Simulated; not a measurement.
# GdTiSi: the cost of one run

Method: DFT PBE+U (U_eff = 6 eV on Gd 4f), scalar-relativistic, plane waves, PAW.

1 further run of the same task is left out (it didn't finish).

## Step 1: The structure to begin with

It takes space group P4/nmm (No. 129, tetragonal). Conventional cell: a = 4.059 Å, b = 4.059 Å, c = 7.665 Å, α = 90.00°, β = 90.00°, γ = 90.00°. Gd (site symmetry 4mm) has 5 Si at 2.98 to 3.12 Å and 4 Ti at 3.36 Å as nearest neighbours. Ti (site symmetry -4m2) is surrounded by 4 Si at 2.76 Å and 4 Ti at 2.87 Å. Si (site symmetry 4mm) is surrounded by 4 Ti at 2.76 Å and 5 Gd at 2.98 to 3.12 Å.

Structure file:

```
CELL_PARAMETERS angstrom
4.05944 0.00000 0.00000
0.00000 4.05944 0.00000
0.00000 0.00000 7.66538
ATOMIC_POSITIONS crystal
Gd 0.50000 0.00000 0.65100
Gd 0.00000 0.50000 0.34900
Ti 0.00000 0.00000 0.00000
Ti 0.50000 0.50000 0.00000
Si 0.50000 0.00000 0.24400
Si 0.00000 0.50000 0.75600
```

Starting moments: Gd 7.00 μB.

## Step 2: Seeding the open shells on a coarse mesh

input.yaml reads:

```yaml
crystal:
  lattice:
    - [4.0594419592, 0.0, 0.0]
    - [0.0, 4.0594419592, 0.0]
    - [0.0, 0.0, 7.6653822463]
  atoms:
    - { symbol: Gd, position: [0.5, 0.0, 0.651], spin: 7.0 }
    - { symbol: Gd, position: [0.0, 0.5, 0.349], spin: 7.0 }
    - { symbol: Ti, position: [0.0, 0.0, 0.0] }
    - { symbol: Ti, position: [0.5, 0.5, 0.0] }
    - { symbol: Si, position: [0.5, 0.0, 0.244] }
    - { symbol: Si, position: [0.0, 0.5, 0.756] }
basis:
  ecutwfc: 420
  ecutrho_ratio: 4
kpoints:
  mp_grid: { grid: [4, 4, 2] }
hamiltonian:
  xc: pbe
  hubbard: { sites: [{ species: Gd, l: f, u_eff: 6.0 }] }
scf:
  occupations: { method: gaussian, width: 0.05 }
output:
  forces: true
  stress: true
  eigenvalues: true
  populations: true
  hubbard: { sites: [{ species: Gd, l: f }] }
magnetization:
  spin_polarized: true
```

Command:

```bash
> dft run input.yaml --threads 4 --pin off --max-ram 8192MiB --backend cpu --events-out ev --progress --plain --runs-dir out
```

Q: Estimate wall time and peak memory on 4 threads of Arm Neoverse V1, shared host.

About 14 s, with a peak of 0.62 GiB.
